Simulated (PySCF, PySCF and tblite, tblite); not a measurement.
# C₄H₁₁BO₂: conformers and averaged spectra, part 3 of 4

PySCF and tblite. Atoms count from 0.

### Step 5. Shieldings, conformer 1: B97-2/pcSseg-1 in acetonitrile

The job: settings as JSON, then the geometry in Å.

```
{"job": {"xc": "B97-2", "basis": "pcSseg-1", "solvent": "acetonitrile", "kind": "nmr", "pop": true}, "charge": 0, "multiplicity": 1}
C      2.418926     0.648354     0.540754
C      1.079604    -0.077568     0.502274
C      0.446602    -0.031913    -0.886283
C     -0.909327    -0.750156    -0.921691
B     -2.003462    -0.051400     0.020149
O     -2.608468    -0.677293     1.070121
O     -2.358250     1.224491    -0.231012
H      3.117882     0.196695    -0.160274
H      2.291213     1.693900     0.269702
H      2.853954     0.601524     1.536655
H      1.224161    -1.119561     0.800008
H      0.394519     0.380718     1.219372
H      0.298315     1.008218    -1.179827
H      1.127509    -0.493879    -1.605898
H     -1.269101    -0.741272    -1.952175
H     -0.758948    -1.798431    -0.648758
H     -2.339983    -1.578066     1.240092
H     -3.013905     1.571957     0.375136
```

What it wrote:

```text
coarse grid: 14424 points
cycle   1  E = -334.1045310476  dE =  6.682e-01  |g| = 9.284e-01  |ddm| = 3.530e+00
cycle   2  E = -333.9876374274  dE =  1.169e-01  |g| = 1.238e+00  |ddm| = 1.432e+00
cycle   3  E = -334.2678707054  dE = -2.802e-01  |g| = 8.163e-02  |ddm| = 8.565e-01
cycle   4  E = -334.2691425784  dE = -1.272e-03  |g| = 3.182e-02  |ddm| = 7.999e-02
cycle   5  E = -334.2693840265  dE = -2.414e-04  |g| = 4.755e-03  |ddm| = 2.668e-02
cycle   6  E = -334.2693881546  dE = -4.128e-06  |g| = 2.111e-03  |ddm| = 4.758e-03
final grid: 137552 points
cycle   7  E = -334.3255503670  dE = -7.918e-05  |g| = 5.335e-03  |ddm| = 3.053e-02
cycle   8  E = -334.3255449232  dE =  5.444e-06  |g| = 7.754e-03  |ddm| = 9.029e-03
cycle   9  E = -334.3255560866  dE = -1.116e-05  |g| = 4.054e-04  |ddm| = 4.955e-03
cycle  10  E = -334.3255560991  dE = -1.253e-08  |g| = 3.268e-04  |ddm| = 4.695e-04
cycle  11  E = -334.3255561203  dE = -2.120e-08  |g| = 4.321e-05  |ddm| = 2.255e-04
cycle  12  E = -334.3255561206  dE = -2.977e-10  |g| = 1.684e-05  |ddm| = 3.764e-05
converged SCF energy = -334.3255561206

GIAO shielding tensors (ppm)
atom      isotropic    diamagn.    paramagn.     s11        s22        s33       span
  0 C      169.041     246.158     -77.116    157.479    162.156    187.489     30.010
  1 C      156.013     250.520     -94.507    143.493    153.566    170.979     27.487
  2 C      154.047     250.150     -96.103    142.809    150.294    169.037     26.229
  3 C      166.963     253.566     -86.603    160.416    164.118    176.356     15.940
  4 B       72.083     193.683    -121.600     51.933     70.273     94.043     42.110
  5 O      203.210     388.169    -184.959     82.476    257.061    270.094    187.618
  6 O      229.607     388.782    -159.175    130.071    271.142    287.607    157.536
  7 H       30.851      29.475       1.376     26.773     28.915     36.864     10.090
  8 H       30.902      30.135       0.768     26.689     29.380     36.638      9.948
  9 H       30.588      28.658       1.931     25.955     27.914     37.895     11.940
 10 H       30.561      33.714      -3.153     25.830     30.847     35.006      9.176
 11 H       30.686      34.624      -3.937     25.628     31.771     34.660      9.033
 12 H       30.422      34.006      -3.584     26.297     30.714     34.256      7.959
 13 H       30.334      32.993      -2.659     25.434     30.021     35.548     10.114
 14 H       30.719      30.885      -0.166     26.645     28.394     37.118     10.472
 15 H       31.235      33.728      -2.493     27.618     29.995     36.091      8.473
 16 H       26.865      32.451      -5.586     20.953     24.072     35.568     14.615
 17 H       27.259      29.418      -2.159     21.294     22.403     38.082     16.788
```

Wall time 24 s (1 thread of INTEL XEON PLATINUM 8581C at 2.30GHz, shared host); peak memory 0.99 GiB.

Key values: HOMO -8.14 eV, LUMO 1.29 eV; dipole 1.82 D.

### Step 6. Single-point energy, conformer 1: B3LYP/def2-SVP in acetonitrile

Changed since step 5:

```diff
@@ -1,2 +1,2 @@
-{"job": {"xc": "B97-2", "basis": "pcSseg-1", "solvent": "acetonitrile", "kind": "nmr", "pop": true}, "charge": 0, "multiplicity": 1}
+{"job": {"xc": "B3LYP", "basis": "def2-SVP", "solvent": "acetonitrile", "kind": "sp"}, "charge": 0, "multiplicity": 1}
 C      2.418926     0.648354     0.540754
```

What it wrote:

```text
coarse grid: 14424 points
cycle   1  E = -333.9817336471  dE =  6.485e-01  |g| = 9.592e-01  |ddm| = 4.180e+00
cycle   2  E = -333.8221916962  dE =  1.595e-01  |g| = 1.336e+00  |ddm| = 2.072e+00
cycle   3  E = -334.1644859353  dE = -3.423e-01  |g| = 9.117e-02  |ddm| = 1.258e+00
cycle   4  E = -334.1661515763  dE = -1.666e-03  |g| = 3.536e-02  |ddm| = 1.179e-01
cycle   5  E = -334.1664622101  dE = -3.106e-04  |g| = 5.323e-03  |ddm| = 3.769e-02
cycle   6  E = -334.1664681100  dE = -5.900e-06  |g| = 1.955e-03  |ddm| = 6.812e-03
final grid: 137552 points
cycle   7  E = -334.2377028285  dE = -6.040e-05  |g| = 6.863e-03  |ddm| = 3.726e-02
cycle   8  E = -334.2376959871  dE =  6.841e-06  |g| = 8.673e-03  |ddm| = 1.565e-02
cycle   9  E = -334.2377151729  dE = -1.919e-05  |g| = 7.573e-04  |ddm| = 8.743e-03
cycle  10  E = -334.2377152701  dE = -9.723e-08  |g| = 2.410e-04  |ddm| = 7.348e-04
cycle  11  E = -334.2377152808  dE = -1.065e-08  |g| = 4.917e-05  |ddm| = 2.182e-04
cycle  12  E = -334.2377152812  dE = -4.919e-10  |g| = 1.699e-05  |ddm| = 5.591e-05
converged SCF energy = -334.2377152812
```

Wall time 7.4 s (1 thread of INTEL XEON PLATINUM 8581C at 2.30GHz, shared host).

This run: HOMO -8.00 eV, LUMO 1.30 eV; dipole 1.80 D.

### Step 7. Shieldings, conformer 2: B97-2/pcSseg-1 in acetonitrile

The job: settings as JSON, then the geometry in Å.

```
{"job": {"xc": "B97-2", "basis": "pcSseg-1", "solvent": "acetonitrile", "kind": "nmr", "pop": false}, "charge": 0, "multiplicity": 1}
C      2.786243     0.618631     0.196725
C      1.662600    -0.154186    -0.483307
C      0.300374     0.171228     0.124001
C     -0.832546    -0.611046    -0.543260
B     -2.288552    -0.270475     0.015247
O     -2.483335     0.888869     0.689132
O     -3.283762    -1.161840    -0.224326
H      2.833662     0.369530     1.254659
H      3.746559     0.380628    -0.255572
H      2.619788     1.689817     0.106320
H      1.649697     0.087346    -1.548683
H      1.852190    -1.226129    -0.390217
H      0.315398    -0.058928     1.190932
H      0.100198     1.238978     0.025258
H     -0.815719    -0.403496    -1.616360
H     -0.642936    -1.681104    -0.444002
H     -3.369933     1.069870     1.004614
H     -4.158684    -0.941375     0.099376
```

What it wrote:

```text
coarse grid: 14424 points
cycle   1  E = -334.1024563792  dE =  6.719e-01  |g| = 9.312e-01  |ddm| = 3.533e+00
cycle   2  E = -333.9917895432  dE =  1.107e-01  |g| = 1.226e+00  |ddm| = 1.397e+00
cycle   3  E = -334.2676339246  dE = -2.758e-01  |g| = 7.711e-02  |ddm| = 8.022e-01
cycle   4  E = -334.2687552216  dE = -1.121e-03  |g| = 2.921e-02  |ddm| = 7.434e-02
cycle   5  E = -334.2689576441  dE = -2.024e-04  |g| = 4.777e-03  |ddm| = 2.495e-02
cycle   6  E = -334.2689624052  dE = -4.761e-06  |g| = 1.425e-03  |ddm| = 4.679e-03
final grid: 137552 points
cycle   7  E = -334.3251217491  dE = -7.718e-05  |g| = 4.479e-03  |ddm| = 2.757e-02
cycle   8  E = -334.3251188958  dE =  2.853e-06  |g| = 6.137e-03  |ddm| = 6.876e-03
cycle   9  E = -334.3251257293  dE = -6.834e-06  |g| = 2.418e-04  |ddm| = 3.570e-03
cycle  10  E = -334.3251257334  dE = -4.076e-09  |g| = 2.009e-04  |ddm| = 3.501e-04
cycle  11  E = -334.3251257425  dE = -9.109e-09  |g| = 3.592e-05  |ddm| = 1.707e-04
cycle  12  E = -334.3251257427  dE = -2.154e-10  |g| = 1.540e-05  |ddm| = 3.158e-05
converged SCF energy = -334.3251257427

GIAO shielding tensors (ppm)
atom      isotropic    diamagn.    paramagn.     s11        s22        s33       span
  0 C      169.075     245.581     -76.506    157.427    162.645    187.153     29.726
  1 C      154.909     247.595     -92.687    141.125    151.486    172.116     30.991
  2 C      154.618     250.782     -96.164    138.684    151.704    173.467     34.783
  3 C      167.890     252.600     -84.710    154.718    160.169    188.783     34.065
  4 B       73.087     193.864    -120.777     56.659     71.228     91.375     34.716
  5 O      221.599     390.904    -169.305    130.009    259.537    275.252    145.243
  6 O      222.000     384.253    -162.254    130.349    264.775    270.874    140.525
  7 H       30.865      29.580       1.285     26.878     29.167     36.550      9.672
  8 H       30.583      27.187       3.397     25.957     27.862     37.931     11.975
  9 H       30.859      29.569       1.290     26.805     29.268     36.504      9.699
 10 H       30.561      31.973      -1.413     25.977     30.656     35.050      9.073
 11 H       30.533      32.005      -1.472     25.771     30.762     35.067      9.296
 12 H       30.683      34.492      -3.810     25.959     31.658     34.430      8.471
 13 H       30.489      34.487      -3.997     25.298     31.957     34.213      8.915
 14 H       31.058      32.364      -1.306     26.719     30.704     35.752      9.033
 15 H       31.116      32.924      -1.808     26.339     31.194     35.815      9.476
 16 H       27.361      29.635      -2.273     21.281     22.326     38.476     17.196
 17 H       27.338      28.217      -0.879     21.217     22.310     38.488     17.271
```

Run time: 17 s. Hardware: 1 thread of INTEL XEON PLATINUM 8581C at 2.30GHz, shared host; peak memory 0.92 GiB.

In short: HOMO -8.14 eV, LUMO 1.44 eV; dipole 3.21 D.

### Step 8. Single-point energy, conformer 2: B3LYP/def2-SVP in acetonitrile

Changed since step 7:

```diff
@@ -1,2 +1,2 @@
-{"job": {"xc": "B97-2", "basis": "pcSseg-1", "solvent": "acetonitrile", "kind": "nmr", "pop": false}, "charge": 0, "multiplicity": 1}
+{"job": {"xc": "B3LYP", "basis": "def2-SVP", "solvent": "acetonitrile", "kind": "sp"}, "charge": 0, "multiplicity": 1}
 C      2.786243     0.618631     0.196725
```

What it wrote:

```text
coarse grid: 14424 points
cycle   1  E = -333.9785312299  dE =  6.537e-01  |g| = 9.637e-01  |ddm| = 4.184e+00
cycle   2  E = -333.8241384816  dE =  1.544e-01  |g| = 1.328e+00  |ddm| = 2.028e+00
cycle   3  E = -334.1640276033  dE = -3.399e-01  |g| = 8.623e-02  |ddm| = 1.191e+00
cycle   4  E = -334.1654912238  dE = -1.464e-03  |g| = 3.317e-02  |ddm| = 1.094e-01
cycle   5  E = -334.1657635647  dE = -2.723e-04  |g| = 5.502e-03  |ddm| = 3.574e-02
cycle   6  E = -334.1657702936  dE = -6.729e-06  |g| = 1.454e-03  |ddm| = 6.764e-03
final grid: 137552 points
cycle   7  E = -334.2369121478  dE = -6.017e-05  |g| = 6.177e-03  |ddm| = 3.223e-02
cycle   8  E = -334.2369080308  dE =  4.117e-06  |g| = 7.352e-03  |ddm| = 1.377e-02
cycle   9  E = -334.2369223294  dE = -1.430e-05  |g| = 3.433e-04  |ddm| = 7.569e-03
cycle  10  E = -334.2369223411  dE = -1.170e-08  |g| = 2.554e-04  |ddm| = 4.450e-04
cycle  11  E = -334.2369223533  dE = -1.215e-08  |g| = 4.226e-05  |ddm| = 2.042e-04
cycle  12  E = -334.2369223536  dE = -3.203e-10  |g| = 1.621e-05  |ddm| = 4.616e-05
converged SCF energy = -334.2369223536
```

Wall time 7 s (1 thread of INTEL XEON PLATINUM 8581C at 2.30GHz, shared host).

Key values: HOMO -8.00 eV, LUMO 1.36 eV; dipole 3.37 D.

### Step 9. Shieldings, conformer 3: B97-2/pcSseg-1 in acetonitrile

The job: settings as JSON, then the geometry in Å.

```
{"job": {"xc": "B97-2", "basis": "pcSseg-1", "solvent": "acetonitrile", "kind": "nmr", "pop": false}, "charge": 0, "multiplicity": 1}
C     -2.476591     0.711891    -0.370595
C     -1.192348    -0.107201    -0.321324
C     -0.403640     0.143542     0.961012
C      0.881861    -0.689590     1.012051
B      1.942292    -0.319960    -0.124845
O      2.197763     0.985996    -0.384503
O      2.565276    -1.337244    -0.770244
H     -2.251128     1.775244    -0.327983
H     -3.025456     0.513123    -1.288570
H     -3.118226     0.464903     0.472799
H     -1.434892    -1.169998    -0.392497
H     -0.562990     0.145032    -1.177372
H     -0.141970     1.201095     1.020576
H     -1.032155    -0.099985     1.821443
H      1.351828    -0.534585     1.985897
H      0.629000    -1.748725     0.952588
H      2.847448     1.180121    -1.061464
H      3.215167    -1.107340    -1.436458
```

What it wrote:

```text
coarse grid: 14424 points
cycle   1  E = -334.1029389052  dE =  6.730e-01  |g| = 9.310e-01  |ddm| = 3.537e+00
cycle   2  E = -333.9901427156  dE =  1.128e-01  |g| = 1.230e+00  |ddm| = 1.427e+00
cycle   3  E = -334.2678972993  dE = -2.778e-01  |g| = 7.546e-02  |ddm| = 8.314e-01
cycle   4  E = -334.2689419495  dE = -1.045e-03  |g| = 3.050e-02  |ddm| = 7.367e-02
cycle   5  E = -334.2691636090  dE = -2.217e-04  |g| = 4.468e-03  |ddm| = 2.584e-02
cycle   6  E = -334.2691676892  dE = -4.080e-06  |g| = 1.440e-03  |ddm| = 4.408e-03
final grid: 137552 points
cycle   7  E = -334.3244555799  dE = -7.463e-05  |g| = 4.438e-03  |ddm| = 2.659e-02
cycle   8  E = -334.3244525214  dE =  3.059e-06  |g| = 6.181e-03  |ddm| = 6.884e-03
cycle   9  E = -334.3244595287  dE = -7.007e-06  |g| = 2.524e-04  |ddm| = 3.676e-03
cycle  10  E = -334.3244595300  dE = -1.330e-09  |g| = 2.472e-04  |ddm| = 3.496e-04
cycle  11  E = -334.3244595422  dE = -1.217e-08  |g| = 4.108e-05  |ddm| = 1.777e-04
cycle  12  E = -334.3244595425  dE = -2.682e-10  |g| = 1.489e-05  |ddm| = 3.527e-05
converged SCF energy = -334.3244595425

GIAO shielding tensors (ppm)
atom      isotropic    diamagn.    paramagn.     s11        s22        s33       span
  0 C      169.057     245.917     -76.860    157.470    162.188    187.514     30.044
  1 C      156.397     249.748     -93.351    143.219    154.055    171.917     28.698
  2 C      154.597     249.875     -95.278    142.987    150.756    170.048     27.061
  3 C      168.422     251.558     -83.136    160.520    162.317    182.428     21.908
  4 B       73.037     194.331    -121.294     55.871     70.353     92.886     37.014
  5 O      225.480     390.727    -165.248    130.391    265.883    280.165    149.774
  6 O      216.052     386.152    -170.100    122.972    258.747    266.436    143.464
  7 H       30.897      29.980       0.917     26.704     29.387     36.600      9.896
  8 H       30.596      28.467       2.129     25.974     27.888     37.927     11.953
  9 H       30.858      29.194       1.664     26.757     28.954     36.864     10.107
 10 H       30.635      33.078      -2.443     25.795     30.949     35.161      9.367
 11 H       30.641      34.173      -3.532     25.683     31.740     34.499      8.817
 12 H       30.410      33.737      -3.327     26.538     30.519     34.173      7.635
 13 H       30.414      32.622      -2.207     25.415     30.178     35.651     10.236
 14 H       30.789      30.147       0.642     26.357     28.666     37.345     10.988
 15 H       31.211      32.626      -1.415     27.193     30.396     36.044      8.851
 16 H       27.364      30.425      -3.061     21.506     22.110     38.476     16.970
 17 H       27.304      29.414      -2.110     21.331     22.175     38.407     17.076
```

Wall time 18 s (1 thread of INTEL XEON PLATINUM 8581C at 2.30GHz, shared host); peak memory 0.89 GiB.

This run: HOMO -8.29 eV, LUMO 1.32 eV; dipole 3.17 D.

### Step 10. Single-point energy, conformer 3: B3LYP/def2-SVP in acetonitrile

Changed since step 9:

```diff
@@ -1,2 +1,2 @@
-{"job": {"xc": "B97-2", "basis": "pcSseg-1", "solvent": "acetonitrile", "kind": "nmr", "pop": false}, "charge": 0, "multiplicity": 1}
+{"job": {"xc": "B3LYP", "basis": "def2-SVP", "solvent": "acetonitrile", "kind": "sp"}, "charge": 0, "multiplicity": 1}
 C     -2.476591     0.711891    -0.370595
```

What it wrote:

```text
coarse grid: 14424 points
cycle   1  E = -333.9802196623  dE =  6.533e-01  |g| = 9.616e-01  |ddm| = 4.188e+00
cycle   2  E = -333.8243064446  dE =  1.559e-01  |g| = 1.329e+00  |ddm| = 2.139e+00
cycle   3  E = -334.1647913204  dE = -3.405e-01  |g| = 8.465e-02  |ddm| = 1.281e+00
cycle   4  E = -334.1661668331  dE = -1.376e-03  |g| = 3.456e-02  |ddm| = 1.109e-01
cycle   5  E = -334.1664636000  dE = -2.968e-04  |g| = 5.075e-03  |ddm| = 3.720e-02
cycle   6  E = -334.1664692131  dE = -5.613e-06  |g| = 1.470e-03  |ddm| = 6.342e-03
final grid: 137552 points
cycle   7  E = -334.2367711778  dE = -5.865e-05  |g| = 6.120e-03  |ddm| = 2.855e-02
cycle   8  E = -334.2367667338  dE =  4.444e-06  |g| = 7.391e-03  |ddm| = 1.383e-02
cycle   9  E = -334.2367812084  dE = -1.447e-05  |g| = 3.796e-04  |ddm| = 7.685e-03
cycle  10  E = -334.2367812246  dE = -1.625e-08  |g| = 2.646e-04  |ddm| = 5.054e-04
cycle  11  E = -334.2367812377  dE = -1.301e-08  |g| = 4.780e-05  |ddm| = 2.165e-04
cycle  12  E = -334.2367812381  dE = -4.296e-10  |g| = 1.455e-05  |ddm| = 5.024e-05
converged SCF energy = -334.2367812381
```

It took 7.3 s on 1 thread of INTEL XEON PLATINUM 8581C at 2.30GHz, shared host.

In short: HOMO -8.15 eV, LUMO 1.30 eV; dipole 3.31 D.

(Continued in part 4 of 4.)

Hardware used for the timed runs behind this: one thread of Intel Xeon Platinum 8581C. The machines were shared with other jobs.
